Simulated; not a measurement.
**CrBr2: one candidate structure**

Where does CrBr2 go from the start given, Hg2Rh type (P4/mmm, No. 123)?

Program: an electronic-structure code. Level of theory: DFT PBE, scalar-relativistic, plane waves, PAW. These are calculated values, not measurements.

## (1) Starting point

It takes space group P4/mmm (No. 123, tetragonal). Conventional cell: a = 5.112 Å, b = 5.112 Å, c = 3.367 Å, α = 90.00°, β = 90.00°, γ = 90.00°. Cr (site symmetry 4/mmm) has 8 Br at 3.06 Å and 2 Cr at 3.37 Å as nearest neighbours. Around Br (site symmetry mmm) lie 4 Cr at 3.06 Å.

As a file:

```cif
data_structure
_symmetry_space_group_name_H-M 'P 1'
_symmetry_Int_Tables_number 1
_cell_length_a 5.1116
_cell_length_b 5.1116
_cell_length_c 3.3673
_cell_angle_alpha 90.000
_cell_angle_beta 90.000
_cell_angle_gamma 90.000
_cell_volume 87.98
loop_
_atom_site_label
_atom_site_type_symbol
_atom_site_fract_x
_atom_site_fract_y
_atom_site_fract_z
_atom_site_occupancy
Cr1 Cr 0.00000 0.00000 0.00000 1
Br1 Br 0.00000 0.50000 0.50000 1
Br2 Br 0.50000 0.00000 0.50000 1
```

## (2) A first look at the start

File input.yaml:

```yaml
crystal:
  lattice:
    - [5.1116274589, 0.0, 0.0]
    - [0.0, 5.1116274589, 0.0]
    - [0.0, 0.0, 3.3673168802]
  atoms:
    - { symbol: Cr, position: [0.0, 0.0, 0.0], spin: 3.0 }
    - { symbol: Br, position: [0.0, 0.5, 0.5] }
    - { symbol: Br, position: [0.5, 0.0, 0.5] }
basis:
  ecutwfc: 420
kpoints:
  mp_grid: { grid: [4, 4, 6] }
hamiltonian:
  xc: pbe
scf:
  occupations: { method: gaussian, width: 0.1 }
  lower_state_search: "off"
output:
  forces: true
  stress: true
  eigenvalues: true
  populations: true
magnetization:
  spin_polarized: true
```

Run with:

```bash
> dft run input.yaml --threads 1 --pin off --max-ram 2560MiB --backend cpu --events-out ev --progress --plain --runs-dir out
```

Log:

```text
[... 42 lines left out ...]
SCF 1 converged in 12 iterations: F = -8944.210467 eV  dr2 = 4.79e-9
SCF converged after 12 iterations
Magnetization: 4.0001 μB (16.0000 up, 12.0000 down)
Absolute magnetization: 4.6593 μB (∫|ρ↑−ρ↓|, with the PAW one-centre terms)
Spin contamination: 0.2167 ħ² per cell (⟨S²⟩ above its minimum at these occupations)
Per-site moments (μB) at R_I (Å): [(4.019102280325202, 1.262471703496841), (-0.15282428214442223, 1.262471703496841), (-0.15282428214442248, 1.262471703496841)]
Free energy (F): -8944.210467 eV
Harris-Foulkes:  -8944.210467 eV  (|F-HF|=8.95e-9)
Internal energy: -8944.197033 eV  (E = F + TS)
E sigma→0 (E₀):  -8944.203750 eV
Entropy (-TS):   -0.013434 eV (-4.478 meV/atom)
Fermi energy:    4.027821 eV
--- Per-component energies (eV) ---
  E_band       = -370.633206
  E_kinetic    = 602.807149
  E_local      = -2814.009575  (includes V_loc(G=0)·N_el)
  E_nonlocal   = 227.244513
  E_hartree    = 1131.015869
  E_xc         = -662.485943
  E_vxc        = -377.026715  (∫ρ·V_xc dr)
  E_paw        = -5694.767107  (= ΣΔE_a)
  E_vpaw       = -271.680993  (= ΣTr[D̂ρ^β])
  E_aug_tail   = 0.000404  (compensation charges beyond the density's cutoff)
  E_ewald      = -1734.002343
  E_smearing   = -0.013434  (= −TS)
  E_closure    = -0.000000  (closes the sum)
  Σ components = -8944.210467   (vs F -8944.210467, Δ=0.00e0)
--- Forces (eV/Å), atoms counted from 1 ---
  atom   1  Cr     0.00000000     0.00000000     0.00000000
  atom   2  Br     0.00000000     0.00000000     0.00000000
  atom   3  Br     0.00000000     0.00000000     0.00000000
  max |Σ_I F_I| component: 1.04e-29 eV/Å
--- Stress (GPa, compression-positive) ---
       -6.254739       0.000000       0.000000
        0.000000      -6.254739       0.000000
        0.000000       0.000000      -0.745017
  P = ⅓ Tr σ = -4.4182 GPa (-44.182 kbar)
--- Band table (eV; the first three rows and the last of 48) ---
  k-point 0 ↑: bands = ["-68.6128", "-40.0207", "-39.9745", "-39.9745", "-10.6628", "-9.9884", "0.3276", "0.3276", "1.9499", "2.8108", "2.8108", "2.9057", "3.2260", "3.2260", "3.2471", "3.3753", "3.9720", "4.4219", "9.6357", "11.8716"]
  k-point 1 ↑: bands = ["-68.6124", "-40.0266", "-39.9740", "-39.9740", "-10.5283", "-9.8713", "0.3540", "0.3540", "1.7888", "2.3493", "2.3882", "2.8093", "2.8093", "2.9404", "3.5259", "3.5259", "3.9988", "5.2348", "10.1162", "11.8288"]
  k-point 2 ↑: bands = ["-68.6117", "-40.0384", "-39.9730", "-39.9730", "-10.2333", "-9.6175", "0.0898", "0.3859", "0.3859", "1.0126", "2.9731", "2.9731", "3.0105", "3.1232", "4.0337", "4.1323", "4.1323", "5.9684", "9.6078", "9.6078"]
  k-point 23 ↓: bands = ["-64.5932", "-36.1013", "-35.9912", "-35.9912", "-9.9340", "-9.9340", "-0.0022", "0.2528", "0.2528", "1.4934", "2.8651", "3.8427", "6.0492", "6.0929", "6.0929", "6.3328", "6.5168", "8.1020", "10.3968", "12.3785"]
--- Löwdin populations: 3 sites ---
  site symbol       q [e]    m [muB]
     0     Cr     13.1907     4.2632
     1     Br      7.3349    -0.1610
     2     Br      7.3349    -0.1610
  spilling = 0.004982 (of n_electrons = 28.000000)
```

Run time: 3.3 s. Hardware: 1 thread of Intel Xeon 6975P-C (Granite Rapids), shared host; peak memory 0.42 GiB.

Per atom:

```csv
atom,moment in the atom's sphere (μB),Löwdin electrons
Cr1,4.02,13.19
Br2,-0.15,7.33
Br3,-0.15,7.33
```

Read-out: pressure -4.4 GPa, largest force 0.00 eV/Å, gap on this mesh none (metal). With stress or forces this large, a rough relaxation on a coarse mesh goes ahead of the careful one.

## (3) A loose first relaxation

Edit input.yaml of step 2 so:

```diff
@@ -6,5 +6,5 @@
   atoms:
-    - { symbol: Cr, position: [0.0, 0.0, 0.0], spin: 3.0 }
-    - { symbol: Br, position: [0.0, 0.5, 0.5] }
-    - { symbol: Br, position: [0.5, 0.0, 0.5] }
+    - { symbol: Cr, position: [0.0, 0.0, 0.0], spin: 4.42 }
+    - { symbol: Br, position: [0.0, 0.5, 0.5], spin: -0.17 }
+    - { symbol: Br, position: [0.5, 0.0, 0.5], spin: -0.17 }
 basis:
@@ -25 +25,6 @@
   spin_polarized: true
+relax:
+  adjacent_minimum: "off"
+  f_tol: 0.04
+  max_steps: 70
+  cell: { stress_tol: 0.4 }
```

Run with:

```bash
> dft run input.yaml --threads 1 --pin off --max-ram 2560MiB --backend cpu --events-out ev --progress --plain --runs-dir out
```

Log:

```text
Warning: RAYON_NUM_THREADS=1 ignored (pool sized by the plan → 1); use --threads N
Engine: dft, x86_64-unknown-linux-gnu
Pseudopotentials: kind: paw
Pseudopotential: Cr, paw, valence charge 14, recommended cutoff 420 eV (normal), Cr.paw
Pseudopotential: Br, paw, valence charge 7, recommended cutoff 420 eV (normal), Br.paw
Functional definition: PBE
  parameter kappa = 0.804
  parameter beta = 0.06672455060314922
  exchange = pbe_x(kappa = kappa, mu = beta*pi^2/3)
  correlation = pbe_c(beta = beta)
Crystal: 3 atoms, lattice volume = 87.984 Å³
Basis set: ecut = 420 eV, 1707 PW (Γ), exchange–correlation on 72×72×48 points (8 copies of the dense FFT grid, shifted against one another)
Bands: 21, of which v1, the nominal top of the filled ones, is band 14 counted from 1 (13 counted from 0)
Symmetry: 16 space group operations
Space group: P4/mmm (ITA 123), of the structure as read, at distance tolerance 4.4e-5 Å
Magnetic group: BNS 123.339 (UNI 999), of the structure as read, at distance tolerance 4.4e-5 Å
k-points: 24 of 96
Non-local potential: Cr, projectors of the file, l = 0: 3, l = 1: 2, l = 2: 3, l = 3: 1
Non-local potential: Br, projectors of the file, l = 0: 2, l = 1: 2, l = 2: 2
PAW form: soft (Blöchl's): semilocal exchange-correlation on the pseudo side does not see the compensation charge
PAW one-centre angular grid: Cr, 590 points (default); XC on 64 Gauss nodes
PAW one-centre angular grid: Br, 110 points (default); XC on 64 Gauss nodes
Initial density: superposition of atomic densities (chi_scale 0.1, normalization cell, long waves kept (reshape's long-wave potential 0.04 eV rms))
Starting moments: Σ|m| = 4.76 μB on 3 of 3 sites
Initial wavefunctions: pseudopotential atomic-orbital guess
Functional: x = pbe(κ = 0.804, μ = 0.2195149727645171), c = pbe(β = 0.06672455060314922)
SCF iter   1: F=—  HF=-8945.268513 eV  |F-HF|=—  |Δ(HF+E_count)|=         —  Δρ=5.27e-2 (↑4.92e-2 ↓5.27e-2)  dr2=1.17e1  dr2_m=1.18e-1  M=4.494 μB ∫|m|=4.836 μB  β_m=0.30  ethr=3.10e-3  ⟨swp⟩=5.8  Hψ=4534  notcnv=0
preconditioner: auto → Kerker (q_TF=auto, 2.254 Å⁻¹)  [metal: Δε(μ)=0.006 eV  Ē_g=8.458 eV  σ=0.100 eV  W_gap=0.03  n_scr=18 (ndim 8)  ℏωp=17.7 eV  f_vac=0.078  D(μ)=3.23/eV (n_scr^D=30)]
spin=Collinear: Kerker preconditioning applied to the charge; magnetization (m = ρ↑ − ρ↓) channel mixes plain (no charge-response kernel on spin).
SCF iter   2: F=—  HF=-8943.854760 eV  |F-HF|=—  |Δ(HF+E_count)|=    1.41e0  Δρ=3.48e-2 (↑3.48e-2 ↓2.28e-2)  dr2=1.05e-1  dr2_m=6.33e-1  M=4.000 μB ∫|m|=4.548 μB  β_m=0.30  ethr=3.10e-3  ⟨swp⟩=3.0  Hψ=2485  notcnv=0  defer=73
SCF iter   3: F=—  HF=-8944.012169 eV  |F-HF|=—  |Δ(HF+E_count)|=   1.57e-1  Δρ=2.13e-2 (↑2.13e-2 ↓1.69e-2)  dr2=4.67e-2  dr2_m=2.74e-1  M=4.001 μB ∫|m|=4.623 μB  β_m=0.30  ethr=3.75e-4  ⟨swp⟩=2.1  Hψ=1795  notcnv=0  defer=67
SCF iter   4: F=—  HF=-8944.133651 eV  |F-HF|=—  |Δ(HF+E_count)|=   1.21e-1  Δρ=1.31e-2 (↑1.30e-2 ↓1.31e-2)  dr2=9.35e-3  dr2_m=1.36e-1  M=4.000 μB ∫|m|=4.588 μB  β_m=0.30  ethr=1.67e-4  ⟨swp⟩=2.0  Hψ=1858  notcnv=0  defer=67
SCF iter   5: F=—  HF=-8944.165291 eV  |F-HF|=—  |Δ(HF+E_count)|=   3.16e-2  Δρ=1.11e-2 (↑1.11e-2 ↓9.06e-3)  dr2=9.65e-3  dr2_m=8.12e-2  M=4.000 μB ∫|m|=4.593 μB  β_m=0.30  ethr=3.34e-5  ⟨swp⟩=2.5  Hψ=1756  notcnv=0  defer=67
Mixer restart at iter 5: flushing history
spin-set hold released at iteration 5 (site moments contracting): the magnetisation degrees of freedom join the quasi-Newton model from the next iteration; the mixer history was flushed
SCF iter   6: F=—  HF=-8944.185780 eV  |F-HF|=—  |Δ(HF+E_count)|=   2.05e-2  Δρ=7.54e-3 (↑7.54e-3 ↓6.60e-3)  dr2=3.80e-3  dr2_m=4.00e-2  M=4.000 μB ∫|m|=4.615 μB  β_m=0.64  ethr=3.34e-5  ⟨swp⟩=1.5  Hψ=1332  notcnv=0  defer=67
SCF iter   7: F=—  HF=-8944.210308 eV  |F-HF|=—  |Δ(HF+E_count)|=   2.45e-2  Δρ=2.08e-3 (↑2.08e-3 ↓4.05e-4)  dr2=3.69e-3  dr2_m=1.04e-3  M=4.000 μB ∫|m|=4.640 μB  β_m=0.55  ethr=1.36e-5  ⟨swp⟩=2.0  Hψ=1782  notcnv=0  defer=67
SCF iter   8: F=—  HF=-8944.210089 eV  |F-HF|=—  |Δ(HF+E_count)|=   2.19e-4  Δρ=6.09e-4 (↑6.09e-4 ↓2.41e-4)  dr2=9.67e-4  dr2_m=8.74e-5  M=4.000 μB ∫|m|=4.665 μB  β_m=0.74  ethr=1.32e-5  ⟨swp⟩=2.0  Hψ=1471  notcnv=0  defer=67
SCF iter   9: F=—  HF=-8944.210277 eV  |F-HF|=—  |Δ(HF+E_count)|=   1.89e-4  Δρ=3.13e-4 (↑3.13e-4 ↓1.44e-4)  dr2=4.33e-4  dr2_m=1.75e-5  M=4.000 μB ∫|m|=4.666 μB  β_m=0.87  ethr=3.46e-6  ⟨swp⟩=1.0  Hψ=1030  notcnv=0  defer=67
SCF iter  10: F=—  HF=-8944.210417 eV  |F-HF|=—  |Δ(HF+E_count)|=   1.40e-4  Δρ=7.66e-5 (↑7.66e-5 ↓6.12e-5)  dr2=5.26e-5  dr2_m=7.66e-7  M=4.000 μB ∫|m|=4.665 μB  β_m=0.94  ethr=1.55e-6  ⟨swp⟩=2.3  Hψ=1253  notcnv=0  defer=67
SCF iter  11: F=—  HF=-8944.210464 eV  |F-HF|=—  |Δ(HF+E_count)|=   4.72e-5  Δρ=2.40e-5 (↑2.40e-5 ↓1.85e-5)  dr2=3.27e-6  dr2_m=5.36e-8  M=4.000 μB ∫|m|=4.663 μB  β_m=0.97  ethr=1.88e-7  ⟨swp⟩=2.0  Hψ=1356  notcnv=0  defer=67
SCF iter  12: F=—  HF=-8944.210467 eV  |F-HF|=—  |Δ(HF+E_count)|=   2.48e-6  Δρ=2.02e-5 (↑2.02e-5 ↓9.22e-6)  dr2=9.94e-7  dr2_m=4.79e-8  M=4.000 μB ∫|m|=4.664 μB  β_m=0.98  ethr=1.17e-8  ⟨swp⟩=2.6  Hψ=1572  notcnv=0  defer=67
SCF iter  13: F=—  HF=-8944.210467 eV  |F-HF|=—  |Δ(HF+E_count)|=   4.30e-7  Δρ=9.24e-6 (↑9.24e-6 ↓2.60e-6)  dr2=1.35e-7  dr2_m=1.29e-8  M=4.000 μB ∫|m|=4.663 μB  β_m=0.99  ethr=3.55e-9  ⟨swp⟩=2.1  Hψ=1272  notcnv=0  defer=67
SCF iter  14: F=-8944.210467 eV  HF=-8944.210467 eV  |F-HF|=6.48e-9  |Δ(HF+E_count)|=   2.85e-8  Δρ=9.00e-7 (↑9.00e-7 ↓7.08e-7)  dr2=4.09e-9  dr2_m=8.23e-11  M=4.000 μB ∫|m|=4.663 μB  ethr=3.57e-10  ⟨swp⟩=7.9  Hψ=4135  notcnv=0
SCF 1 converged in 14 iterations: F = -8944.210467 eV  dr2 = 4.09e-9
relax step   1: F+E_penalty+E_count = -8944.21046726 eV  Δ(F+E_penalty+E_count) = +0.000e0 eV  max|allowed force component| = 4.142e-30 eV/Å  Δτ_max = 0.0000 Å  P = -4.418 GPa  Ω = 87.984 Å³  (14 SCF iters, dr2 threshold 1.00e-7 eV, accepted)
[... 21 lines left out ...]
relax step   2: F+E_penalty+E_count = -8944.47095265 eV  Δ(F+E_penalty+E_count) = -2.605e-1 eV  max|allowed force component| = 3.813e-30 eV/Å  Δτ_max = 0.0000 Å  P = -2.360 GPa  Ω = 80.073 Å³  energy of the carried Pulay correction = +9.163e-4 eV  (10 SCF iters, dr2 threshold 3.00e-7 eV, accepted)
[... 18 lines left out ...]
relax step   3: F+E_penalty+E_count = -8944.50174525 eV  Δ(F+E_penalty+E_count) = -3.079e-2 eV  max|allowed force component| = 1.019e-30 eV/Å  Δτ_max = 0.0000 Å  P = +1.918 GPa  Ω = 72.245 Å³  energy of the carried Pulay correction = +1.913e-3 eV  (10 SCF iters, dr2 threshold 3.00e-7 eV, accepted)
[... 14 lines left out ...]
relax step   4: F+E_penalty+E_count = -8944.52720476 eV  Δ(F+E_penalty+E_count) = -2.546e-2 eV  max|allowed force component| = 8.020e-30 eV/Å  Δτ_max = 0.0000 Å  P = +0.040 GPa  Ω = 75.029 Å³  energy of the carried Pulay correction = +1.548e-3 eV  (8 SCF iters, dr2 threshold 3.00e-7 eV, accepted)
[... 11 lines left out ...]
relax step   5: F+E_penalty+E_count = -8944.52572425 eV  Δ(F+E_penalty+E_count) = +1.481e-3 eV  max|allowed force component| = 1.617e-29 eV/Å  Δτ_max = 0.0000 Å  P = +0.040 GPa  Ω = 75.029 Å³  stress off target by 1.08e-1 GPa  SCF on the basis re-selected at this cell (its energy is not comparable with the rows above)  (5 SCF iters)
basis re-selected at this cell: Δ(F+E_penalty+E_count) = +1.481e-3 eV, ΔP = -0.000 GPa vs the last step (what re-selecting the basis moved, of the pressure what is left beyond the Pulay correction that the steps carried, after the strain that the cell walked since its last selection, with what the two solves' SCF thresholds leave and, on support functions, any second-order correction that the steps lacked; it is no measure of the basis error at this ecutwfc). The dense FFT grid was sized anew with the basis: this SCF ran on 32×32×24 points, the steps before it on 36×36×24, so part of this shift can come from that change (see relax.cell in the input reference). This SCF's stress stands 1.08e-1 GPa from its target on what of the cell is left free (relax.cell.stress_tol is 4.00e-1 GPa) and its largest allowed force component is 1.62e-29 eV/Å (relax.f_tol is 4.00e-2 eV/Å): within both
SCF converged after 5 iterations
Magnetization: 4.0061 μB (16.0031 up, 11.9969 down)
Absolute magnetization: 4.4123 μB (∫|ρ↑−ρ↓|, with the PAW one-centre terms)
Spin contamination: 0.1282 ħ² per cell (⟨S²⟩ above its minimum at these occupations)
Per-site moments (μB) at R_I (Å): [(3.85328308377614, 1.195961122009363), (-0.08981935925874578, 1.195961122009363), (-0.08981935925874542, 1.195961122009363)]
Free energy (F): -8944.525724 eV
Harris-Foulkes:  -8944.525724 eV  (|F-HF|=1.76e-9)
Internal energy: -8944.516664 eV  (E = F + TS)
E sigma→0 (E₀):  -8944.521194 eV
Entropy (-TS):   -0.009061 eV (-3.020 meV/atom)
Fermi energy:    6.108373 eV
--- Per-component energies (eV) ---
  E_band       = -325.641811
  E_kinetic    = 606.976074
  E_local      = -2630.234581  (includes V_loc(G=0)·N_el)
  E_nonlocal   = 227.406431
  E_hartree    = 1060.707599
  E_xc         = -664.803176
  E_vxc        = -380.141476  (∫ρ·V_xc dr)
  E_paw        = -5694.409516  (= ΣΔE_a)
  E_vpaw       = -271.063476  (= ΣTr[D̂ρ^β])
  E_aug_tail   = 0.000332  (compensation charges beyond the density's cutoff)
  E_ewald      = -1850.159827
  E_smearing   = -0.009061  (= −TS)
  E_closure    = 0.000000  (closes the sum)
  Σ components = -8944.525724   (vs F -8944.525724, Δ=0.00e0)
--- Forces (eV/Å), atoms counted from 1 ---
  atom   1  Cr    -0.00000000    -0.00000000     0.00000000
  atom   2  Br    -0.00000000     0.00000000     0.00000000
  atom   3  Br    -0.00000000     0.00000000    -0.00000000
  max |Σ_I F_I| component: 2.72e-29 eV/Å
--- Stress (GPa, compression-positive) ---
        0.006284       0.000000       0.000000
        0.000000       0.006284       0.000000
        0.000000       0.000000       0.108271
  P = ⅓ Tr σ = 0.0403 GPa (0.403 kbar)
--- Band table (eV; the first three rows and the last of 48) ---
  k-point 0 ↑: bands = ["-66.7198", "-38.1207", "-38.0862", "-38.0862", "-9.5388", "-8.3088", "1.5259", "1.5259", "3.7932", "4.4074", "4.7210", "4.8166", "4.8166", "5.0038", "5.0038", "5.1523", "5.4612", "6.8569", "11.2686", "13.9147", "13.9857"]
  k-point 1 ↑: bands = ["-66.7195", "-38.1264", "-38.0857", "-38.0857", "-9.3988", "-8.1912", "1.5161", "1.5161", "2.8463", "3.8604", "4.2079", "4.6694", "4.6694", "4.7601", "5.5136", "5.5136", "6.0245", "7.7555", "11.7998", "13.9219", "13.9219"]
  k-point 2 ↑: bands = ["-66.7188", "-38.1379", "-38.0847", "-38.0847", "-9.0904", "-7.9360", "1.0681", "1.4842", "1.4842", "2.4026", "4.7780", "4.7780", "4.8396", "4.9733", "6.2540", "6.3244", "6.3244", "8.4989", "11.4462", "11.4462", "12.8745"]
  k-point 23 ↓: bands = ["-62.7965", "-34.2903", "-34.2025", "-34.2025", "-8.4690", "-8.4690", "0.8385", "1.6943", "1.6943", "2.3980", "5.0180", "6.0617", "7.7955", "7.9725", "8.0083", "8.0083", "8.0678", "9.7304", "12.0278", "15.8676", "16.1696"]
--- Relaxed structure (4 steps of the walk, 4 accepted, 1 SCFs on fresh bases) ---
  F+E_penalty+E_count = -8944.52572425 eV   max|allowed force component| = 1.617e-29 eV/Å   (the final SCF, on the basis selected at the relaxed cell)
  cell:  # Å, volume = 75.0287 Å³
    - [4.7065641670942275, -6.197600613854586e-33, 0.0]
    - [-4.426857581324704e-33, 4.7065641670942275, 0.0]
    - [0.0, 0.0, 3.3870353562162427]
  atoms:
    - { symbol: Cr, position: [-4.553302902729519e-37, -1.568359888717946e-36, 0.0] }
    - { symbol: Br, position: [-2.0577249683648355e-35, 0.49999999999999994, 0.5] }
    - { symbol: Br, position: [0.49999999999999994, 7.818802964283122e-37, 0.5] }
--- Löwdin populations: 3 sites ---
  site symbol       q [e]    m [muB]
     0     Cr     13.2392     4.1269
     1     Br      7.3071    -0.0897
     2     Br      7.3071    -0.0897
  spilling = 0.005237 (of n_electrons = 28.000000)
```

It took 15 s on 1 thread of Intel Xeon 6975P-C (Granite Rapids), shared host; peak memory 0.42 GiB.

The steps of the relaxation:

| step | E - E(step 1) (eV/cell) | largest force component (eV/Å) | pressure (GPa) | volume (Å³) |
| --- | --- | --- | --- | --- |
| 1 | 0.0000 | 0.0000 | -4.42 | 87.98 |
| 2 | -0.2605 | 0.0000 | -2.36 | 80.07 |
| 3 | -0.2913 | 0.0000 | 1.92 | 72.24 |
| 4 | -0.3167 | 0.0000 | 0.04 | 75.03 |
| 5 | -0.3153 | 0.0000 | 0.04 | 75.03 |

Step 1 is the start. Step 5 repeats the geometry before it on a plane-wave basis chosen anew for that cell, so its energy need not be comparable with the rows above.

|  | before | after | change |
| --- | --- | --- | --- |
| a (Å) | 5.112 | 4.707 | -7.9 % |
| b (Å) | 5.112 | 4.707 | -7.9 % |
| c (Å) | 3.367 | 3.387 | +0.6 % |
| volume (Å³/atom) | 29.33 | 25.01 | -14.7 % |
| shortest distance (Å) | 3.061 | 2.899 | -5.3 % |
| space group (0.01 Å) | P4/mmm | P4/mmm | same |

The run keeps the 16 symmetry operations of the start, so it could not have lowered the symmetry.

By site:

```csv
atom,moment in the atom's sphere (μB),Löwdin electrons
Cr1,3.85,13.24
Br2,-0.09,7.31
Br3,-0.09,7.31
```

(Continued in part 2 of 2.)
